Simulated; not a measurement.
# C4H12Ge: relaxing the atoms and harmonic vibrations, part 2 of 2

Aim: for C4H12Ge, 4 runs in a chain (relaxing the atoms and harmonic vibrations).

MP2 on Hartree-Fock, Gaussian basis def2-TZVP, and further levels as typed in the inputs. Earlier steps stand in the parts before.

### 5 Relaxing the atoms: B2PLYP, Gaussian basis def2-TZVP

Contents of input.yaml:

```yaml
relax:
  f_tol: 0.001
  max_steps: 200
crystal:
  periodic: [false, false, false]
  atoms:
    - { symbol: C, position_ang: [1.43394, -0.5054, 1.21054] }
    - { symbol: Ge, position_ang: [0.0, 0.0, 0.0] }
    - { symbol: C, position_ang: [-1.61939, 0.33885, 1.01968] }
    - { symbol: C, position_ang: [-0.3197, -1.44183, -1.2633] }
    - { symbol: C, position_ang: [0.50516, 1.60838, -0.96692] }
    - { symbol: H, position_ang: [1.61558, 0.31817, 1.93109] }
    - { symbol: H, position_ang: [2.35767, -0.69856, 0.62756] }
    - { symbol: H, position_ang: [1.1446, -1.42343, 1.76187] }
    - { symbol: H, position_ang: [-2.43712, 0.62721, 0.32785] }
    - { symbol: H, position_ang: [-1.43583, 1.16189, 1.74036] }
    - { symbol: H, position_ang: [-1.90681, -0.57972, 1.57113] }
    - { symbol: H, position_ang: [-1.13825, -1.15235, -1.95369] }
    - { symbol: H, position_ang: [-0.60794, -2.35927, -0.71041] }
    - { symbol: H, position_ang: [0.60514, -1.6344, -1.84472] }
    - { symbol: H, position_ang: [-0.31391, 1.89594, -1.6575] }
    - { symbol: H, position_ang: [1.42948, 1.41389, -1.54853] }
    - { symbol: H, position_ang: [0.68738, 2.43062, -0.24499] }
basis:
  gaussian: { orbitals: def2-TZVP }
hamiltonian:
  xc: { name: B2PLYP }
```

Started as:

```console
$ dft run input.yaml --threads 4 --pin off --max-ram 14336MiB --backend cpu --events-out ev --progress --plain --runs-dir out
```

The log of the run:

```text
Warning: RAYON_NUM_THREADS=4 ignored (pool sized by the plan → 4); use --threads N
The last accepted step is kept in <dir> (removed where the run ends without a failure and the disk answers)
Engine: dft, aarch64-unknown-linux-gnu
Functional definition: B2PLYP
  parameter a = 0.53
  parameter c = 0.27
  exchange = (1 - a)*b88_x + a*exact_x
  correlation = (1 - c)*lyp_c + c*(mp2_os + mp2_ss)
1894 factors; integrals over basis functions are off by at most 2.0e-4 eV
mean field evaluation 1: about -60831.0970 eV, gradient 6.9e1 eV
mean field evaluation 2: about -60831.2368 eV, gradient 6.9e1 eV
mean field evaluation 4: about -60841.4228 eV, gradient 4.3e0 eV
mean field evaluation 8: about -60841.4547 eV, gradient 2.8e-1 eV
mean field evaluation 16: about -60841.4549 eV, gradient 7.4e-6 eV
mean field -60841.45488520 eV, -2235.8822272118 hartree, gradient 1.7e-6 eV, S^2 0.000000; 0 other end points of the search recorded, 0 dependent functions left out
13 core orbitals not correlated: weight in the atoms' cores, before any rotation towards them, 1.000 or more for the frozen orbitals, at most 0.000 for the correlated occupied ones
reference -60841.45509590 eV, -2235.8822349550 hartree; 21, 21 occupied and 210, 210 virtual orbitals, 1894 factors
second order -31.63565234 eV of doubles, -0.00000000 eV of singles
the calculation of the forces begins
relax step   1: F+E_penalty+E_count = -60849.99651133 eV  Δ(F+E_penalty+E_count) = +0.000e0 eV  max|allowed force component| = 6.005e-1 eV/Å  Δτ_max = 0.0000 Å  (39 SCF iters, accepted)
these checks for a lower state are left out or cut short: starts, cluster_reference, orbital_swaps, neighbouring_geometries, increment
1894 factors; integrals over basis functions are off by at most 1.9e-4 eV
mean field -60841.59952617 eV, -2235.8875426696 hartree, gradient 5.6e-7 eV, S^2 0.000000; 0 other end points of the search recorded, 0 dependent functions left out
13 core orbitals not correlated: weight in the atoms' cores, before any rotation towards them, 1.000 or more for the frozen orbitals, at most 0.000 for the correlated occupied ones
reference -60841.59973536 eV, -2235.8875503570 hartree; 21, 21 occupied and 210, 210 virtual orbitals, 1894 factors
second order -31.51449789 eV of doubles, -0.00000000 eV of singles
the calculation of the forces begins
relax step   2: F+E_penalty+E_count = -60850.10844060 eV  Δ(F+E_penalty+E_count) = -1.119e-1 eV  max|allowed force component| = 2.486e-1 eV/Å  Δτ_max = 0.0486 Å  (43 SCF iters, accepted)
these checks for a lower state are left out or cut short: starts, cluster_reference, orbital_swaps, neighbouring_geometries, increment
1894 factors; integrals over basis functions are off by at most 1.9e-4 eV
mean field evaluation 32: about -60841.5082 eV, gradient 9.4e-1 eV
mean field -60841.61299513 eV, -2235.8880376445 hartree, gradient 4.1e-7 eV, S^2 0.000000; 0 other end points of the search recorded, 0 dependent functions left out
13 core orbitals not correlated: weight in the atoms' cores, before any rotation towards them, 1.000 or more for the frozen orbitals, at most 0.000 for the correlated occupied ones
reference -60841.61320373 eV, -2235.8880453106 hartree; 21, 21 occupied and 210, 210 virtual orbitals, 1894 factors
second order -31.48740316 eV of doubles, -0.00000000 eV of singles
the calculation of the forces begins
relax step   3: F+E_penalty+E_count = -60850.11459398 eV  Δ(F+E_penalty+E_count) = -6.153e-3 eV  max|allowed force component| = 6.168e-2 eV/Å  Δτ_max = 0.0039 Å  (37 SCF iters, accepted)
these checks for a lower state are left out or cut short: starts, cluster_reference, orbital_swaps, neighbouring_geometries, increment
1894 factors; integrals over basis functions are off by at most 1.9e-4 eV
mean field -60841.61403501 eV, -2235.8880758596 hartree, gradient 2.0e-6 eV, S^2 0.000000; 0 other end points of the search recorded, 0 dependent functions left out
13 core orbitals not correlated: weight in the atoms' cores, before any rotation towards them, 1.000 or more for the frozen orbitals, at most 0.000 for the correlated occupied ones
reference -60841.61424356 eV, -2235.8880835234 hartree; 21, 21 occupied and 210, 210 virtual orbitals, 1894 factors
second order -31.48490140 eV of doubles, -0.00000000 eV of singles
the calculation of the forces begins
relax step   4: F+E_penalty+E_count = -60850.11495839 eV  Δ(F+E_penalty+E_count) = -3.644e-4 eV  max|allowed force component| = 8.413e-3 eV/Å  Δτ_max = 0.0014 Å  (31 SCF iters, accepted)
these checks for a lower state are left out or cut short: starts, cluster_reference, orbital_swaps, neighbouring_geometries, increment
1894 factors; integrals over basis functions are off by at most 1.9e-4 eV
mean field -60841.61391924 eV, -2235.8880716050 hartree, gradient 1.0e-6 eV, S^2 0.000000; 0 other end points of the search recorded, 0 dependent functions left out
13 core orbitals not correlated: weight in the atoms' cores, before any rotation towards them, 1.000 or more for the frozen orbitals, at most 0.000 for the correlated occupied ones
reference -60841.61412780 eV, -2235.8880792693 hartree; 21, 21 occupied and 210, 210 virtual orbitals, 1894 factors
second order -31.48538862 eV of doubles, -0.00000000 eV of singles
the calculation of the forces begins
relax step   5: F+E_penalty+E_count = -60850.11497417 eV  Δ(F+E_penalty+E_count) = -1.578e-5 eV  max|allowed force component| = 1.427e-4 eV/Å  Δτ_max = 0.0005 Å  (31 SCF iters, accepted)
1894 factors; integrals over basis functions are off by at most 1.9e-4 eV
mean field evaluation 64: about -60841.5941 eV, gradient 1.7e0 eV
mean field -60841.61391924 eV, -2235.8880716050 hartree, gradient 1.0e-6 eV, S^2 0.000000; 1 other end points of the search recorded, 0 dependent functions left out
13 core orbitals not correlated: weight in the atoms' cores, before any rotation towards them, 1.000 or more for the frozen orbitals, at most 0.000 for the correlated occupied ones
reference -60841.61412780 eV, -2235.8880792693 hartree; 21, 21 occupied and 210, 210 virtual orbitals, 1894 factors
second order -31.48538862 eV of doubles, -0.00000000 eV of singles
the calculation of the forces begins
Total energy: -60850.11518272 eV, -2236.2004872757 hartree
Atom 0 at     1.450656    -0.511293     1.224651 Å, force    -0.000127     0.000043    -0.000106 eV/Å
Atom 1 at    -0.000000    -0.000001     0.000001 Å, force     0.000002     0.000002    -0.000001 eV/Å
Atom 2 at    -1.638274     0.342800     1.031571 Å, force     0.000143    -0.000031    -0.000090 eV/Å
Atom 3 at    -0.323430    -1.458640    -1.278026 Å, force     0.000027     0.000126     0.000112 eV/Å
Atom 4 at     0.511048     1.627131    -0.978192 Å, force    -0.000045    -0.000141     0.000085 eV/Å
Atom 5 at     1.646450     0.285220     1.943048 Å, force    -0.000071     0.000048    -0.000043 eV/Å
Atom 6 at     2.370091    -0.706228     0.671929 Å, force    -0.000050     0.000021    -0.000079 eV/Å
Atom 7 at     1.187183    -1.413077     1.778031 Å, force    -0.000082     0.000002    -0.000048 eV/Å
Atom 8 at    -2.456752     0.628401     0.370218 Å, force     0.000062    -0.000009    -0.000072 eV/Å
Atom 9 at    -1.480360     1.149785     1.747601 Å, force     0.000090     0.000003    -0.000034 eV/Å
Atom 10 at    -1.939626    -0.548511     1.582582 Å, force     0.000077    -0.000041    -0.000037 eV/Å
Atom 11 at    -1.125785    -1.195131    -1.967701 Å, force    -0.000005     0.000083     0.000047 eV/Å
Atom 12 at    -0.608658    -2.372041    -0.755335 Å, force     0.000009     0.000049     0.000080 eV/Å
Atom 13 at     0.574250    -1.665193    -1.861437 Å, force     0.000040     0.000071     0.000051 eV/Å
Atom 14 at    -0.281073     1.928482    -1.664190 Å, force    -0.000048    -0.000076     0.000031 eV/Å
Atom 15 at     1.418961     1.458420    -1.557926 Å, force    -0.000002    -0.000090     0.000034 eV/Å
Atom 16 at     0.695319     2.449866    -0.286807 Å, force    -0.000022    -0.000061     0.000070 eV/Å
Dipole moment:    -0.000000    -0.000000     0.000000 e Å
```

Wall time 3.8 min (4 threads of Arm Neoverse N1, shared host); peak memory 0.99 GiB.

Step by step:

```csv
step,E - E(step 1) (eV),largest force component (eV/Å)
1,0.0000,0.6005
2,-0.1119,0.2486
3,-0.1181,0.0617
4,-0.1184,0.0084
5,-0.1185,0.0001
```

Step 1 is the start.

Before: Bond lengths (14 of 16 bonds, heavy atoms first): C1–Ge2 1.943 Å, Ge2–C3 1.943 Å, Ge2–C4 1.943 Å, Ge2–C5 1.943 Å, C1–H6 1.109 Å, C1–H7 1.109 Å, C1–H8 1.109 Å, C3–H9 1.109 Å, C3–H10 1.109 Å, C3–H11 1.109 Å, C4–H12 1.109 Å, C4–H13 1.109 Å, C4–H14 1.109 Å, C5–H15 1.109 Å. Angles (14 of 30 angles, heavy atoms first): C1–Ge2–C3 109.5°, C1–Ge2–C4 109.5°, C1–Ge2–C5 109.5°, C3–Ge2–C4 109.5°, C3–Ge2–C5 109.5°, C4–Ge2–C5 109.5°, Ge2–C1–H6 109.4°, Ge2–C1–H7 109.4°, Ge2–C1–H8 109.4°, Ge2–C3–H9 109.4°, Ge2–C3–H10 109.4°, Ge2–C3–H11 109.4°, Ge2–C4–H12 109.4°, Ge2–C4–H13 109.4°.

After: Bond lengths (14 of 16 bonds, heavy atoms first): C1–Ge2 1.966 Å, Ge2–C3 1.966 Å, Ge2–C4 1.966 Å, Ge2–C5 1.966 Å, C1–H6 1.090 Å, C1–H7 1.090 Å, C1–H8 1.090 Å, C3–H9 1.090 Å, C3–H10 1.090 Å, C3–H11 1.090 Å, C4–H12 1.090 Å, C4–H13 1.090 Å, C4–H14 1.090 Å, C5–H15 1.090 Å. Angles (14 of 30 angles, heavy atoms first): C1–Ge2–C3 109.5°, C1–Ge2–C4 109.5°, C1–Ge2–C5 109.5°, C3–Ge2–C4 109.5°, C3–Ge2–C5 109.5°, C4–Ge2–C5 109.5°, Ge2–C1–H6 110.7°, Ge2–C1–H7 110.7°, Ge2–C1–H8 110.7°, Ge2–C3–H9 110.7°, Ge2–C3–H10 110.7°, Ge2–C3–H11 110.7°, Ge2–C4–H12 110.7°, Ge2–C4–H13 110.7°.

### 6 Harmonic vibrations

It takes the final geometry of step 5.

Contents of input.yaml:

```yaml
crystal:
  periodic: [false, false, false]
  atoms:
    - { symbol: C, position_ang: [1.45065587, -0.5112928, 1.22465082] }
    - { symbol: Ge, position_ang: [-1.3e-07, -6.5e-07, 1.18e-06] }
    - { symbol: C, position_ang: [-1.63827386, 0.34279968, 1.03157111] }
    - { symbol: C, position_ang: [-0.32342993, -1.45864031, -1.27802575] }
    - { symbol: C, position_ang: [0.51104799, 1.62713119, -0.97819155] }
    - { symbol: H, position_ang: [1.64644976, 0.28522011, 1.94304756] }
    - { symbol: H, position_ang: [2.37009099, -0.70622815, 0.67192923] }
    - { symbol: H, position_ang: [1.18718257, -1.41307669, 1.77803097] }
    - { symbol: H, position_ang: [-2.45675157, 0.62840057, 0.37021776] }
    - { symbol: H, position_ang: [-1.48035971, 1.1497854, 1.74760124] }
    - { symbol: H, position_ang: [-1.93962622, -0.5485114, 1.58258225] }
    - { symbol: H, position_ang: [-1.1257846, -1.19513064, -1.96770072] }
    - { symbol: H, position_ang: [-0.60865841, -2.37204129, -0.75533534] }
    - { symbol: H, position_ang: [0.57425034, -1.66519254, -1.86143666] }
    - { symbol: H, position_ang: [-0.28107349, 1.92848156, -1.66418967] }
    - { symbol: H, position_ang: [1.41896137, 1.45841962, -1.55792565] }
    - { symbol: H, position_ang: [0.69531906, 2.44986634, -0.28680677] }
basis:
  gaussian: { orbitals: def2-TZVP }
hamiltonian:
  xc: { name: B2PLYP }
phonons: {}
```

Started as:

```console
$ dft run input.yaml --threads 4 --pin off --max-ram 14336MiB --backend cpu --events-out ev --progress --plain --runs-dir out
```

The log of the run, cut to the lines that bear on the results:

```text
Warning: RAYON_NUM_THREADS=4 ignored (pool sized by the plan → 4); use --threads N
[...]
[... 1 set-up line as earlier in the session ...]
[...]
1882 factors; integrals over basis functions are off by at most 2.3e-4 eV
[...]
mean field -60841.61391892 eV, -2235.8880715931 hartree, gradient 1.5e-6 eV, S^2 0.000000; 0 other end points of the search recorded, 0 dependent functions left out
13 core orbitals not correlated: weight in the atoms' cores, before any rotation towards them, 1.000 or more for the frozen orbitals, at most 0.000 for the correlated occupied ones
reference -60841.61412747 eV, -2235.8880792574 hartree; 21, 21 occupied and 210, 210 virtual orbitals, 1882 factors
second order -31.48538445 eV of doubles, -0.00000000 eV of singles
[...]
1882 factors; integrals over basis functions are off by at most 2.3e-4 eV
[...]
mean field -60841.61411980 eV, -2235.8880789754 hartree, gradient 2.9e-6 eV, S^2 0.000000; 0 other end points of the search recorded, 0 dependent functions left out
13 core orbitals not correlated: weight in the atoms' cores, before any rotation towards them, 1.000 or more for the frozen orbitals, at most 0.000 for the correlated occupied ones
reference -60841.61432834 eV, -2235.8880866390 hartree; 21, 21 occupied and 210, 210 virtual orbitals, 1882 factors
second order -31.48440974 eV of doubles, -0.00000000 eV of singles
[...]
1882 factors; integrals over basis functions are off by at most 2.3e-4 eV
mean field -60841.61366310 eV, -2235.8880621920 hartree, gradient 2.8e-6 eV, S^2 0.000000; 0 other end points of the search recorded, 0 dependent functions left out
13 core orbitals not correlated: weight in the atoms' cores, before any rotation towards them, 1.000 or more for the frozen orbitals, at most 0.000 for the correlated occupied ones
reference -60841.61387167 eV, -2235.8880698569 hartree; 21, 21 occupied and 210, 210 virtual orbitals, 1882 factors
second order -31.48613950 eV of doubles, -0.00000000 eV of singles
[...]
```

### 7 The log goes on: b2plyp-vib

The log, continued, cut to the lines that bear on the results:

```text
[...]
1882 factors; integrals over basis functions are off by at most 2.3e-4 eV
mean field -60841.61406928 eV, -2235.8880771188 hartree, gradient 2.8e-6 eV, S^2 0.000000; 0 other end points of the search recorded, 0 dependent functions left out
13 core orbitals not correlated: weight in the atoms' cores, before any rotation towards them, 1.000 or more for the frozen orbitals, at most 0.000 for the correlated occupied ones
reference -60841.61427782 eV, -2235.8880847825 hartree; 21, 21 occupied and 210, 210 virtual orbitals, 1882 factors
second order -31.48463534 eV of doubles, -0.00000000 eV of singles
[...]
1882 factors; integrals over basis functions are off by at most 2.3e-4 eV
[...]
mean field -60841.61357261 eV, -2235.8880588665 hartree, gradient 1.3e-6 eV, S^2 0.000000; 0 other end points of the search recorded, 0 dependent functions left out
[...]
Atom 7 at     1.187183    -1.413077     1.778031 Å, force    -0.000082     0.000003    -0.000048 eV/Å
Atom 8 at    -2.456752     0.628401     0.370218 Å, force     0.000062    -0.000010    -0.000072 eV/Å
Atom 9 at    -1.480360     1.149785     1.747601 Å, force     0.000089     0.000003    -0.000034 eV/Å
Atom 10 at    -1.939626    -0.548511     1.582582 Å, force     0.000077    -0.000041    -0.000038 eV/Å
Atom 11 at    -1.125785    -1.195131    -1.967701 Å, force    -0.000004     0.000083     0.000047 eV/Å
Atom 12 at    -0.608658    -2.372041    -0.755335 Å, force     0.000009     0.000050     0.000081 eV/Å
Atom 13 at     0.574250    -1.665193    -1.861437 Å, force     0.000041     0.000071     0.000050 eV/Å
Atom 14 at    -0.281073     1.928482    -1.664190 Å, force    -0.000048    -0.000077     0.000032 eV/Å
Atom 15 at     1.418961     1.458420    -1.557926 Å, force    -0.000002    -0.000089     0.000034 eV/Å
Atom 16 at     0.695319     2.449866    -0.286807 Å, force    -0.000021    -0.000061     0.000070 eV/Å
Dipole moment:    -0.000000    -0.000000     0.000000 e Å
[...]
```

Wall time 18 min (4 threads of Arm Neoverse N1, shared host); peak memory 1 GiB.

Harmonic frequencies from the force constants, with rigid motions projected out (i: imaginary):

```
mode  cm⁻¹
   1   117
   2   134
   3   134
   4   134
   5   166
   6   166
   7   184
   8   184
   9   184
  10   559
  11   602
  12   602
  13   602
  14   708
  15   708
  16   708
  17   842
  18   842
  19   843
  20   843
  21   843
  22  1278
  23  1278
  24  1278
  25  1292
  26  1472
  27  1472
  28  1472
  29  1475
  30  1475
  31  1488
  32  1488
  33  1488
  34  3052
  35  3052
  36  3052
  37  3053
  38  3134
  39  3134
  40  3134
  41  3134
  42  3134
  43  3135
  44  3135
  45  3135
```

### 8 Results

This closing draws on all 2 parts.

```
step                                          level  energy above the lowest (eV)  charge  2S+1 typed  ⟨S²⟩  dipole (D)     time
   2  MP2 on Hartree-Fock, Gaussian basis def2-TZVP                         0.000       0           1  0.00        0.00  2.5 min
   3  MP2 on Hartree-Fock, Gaussian basis def2-TZVP                         0.000       0           1  0.00        0.00   12 min
   5               B2PLYP, Gaussian basis def2-TZVP                         0.000       0           1  0.00        0.00  3.8 min
   6               B2PLYP, Gaussian basis def2-TZVP                         0.000       0           1  0.00        0.00   18 min
```

Energies compare only among runs of one formula, size, charge, level and basis; each such set counts from its lowest member.

```
                     quantity             value
harmonic frequencies (step 3)  118 to 3167 cm⁻¹
   zero-point energy (step 3)          4.012 eV
harmonic frequencies (step 6)  117 to 3135 cm⁻¹
   zero-point energy (step 6)          3.989 eV
```

In step 3 all modes are real: a minimum. In step 6 all modes are real: a minimum.
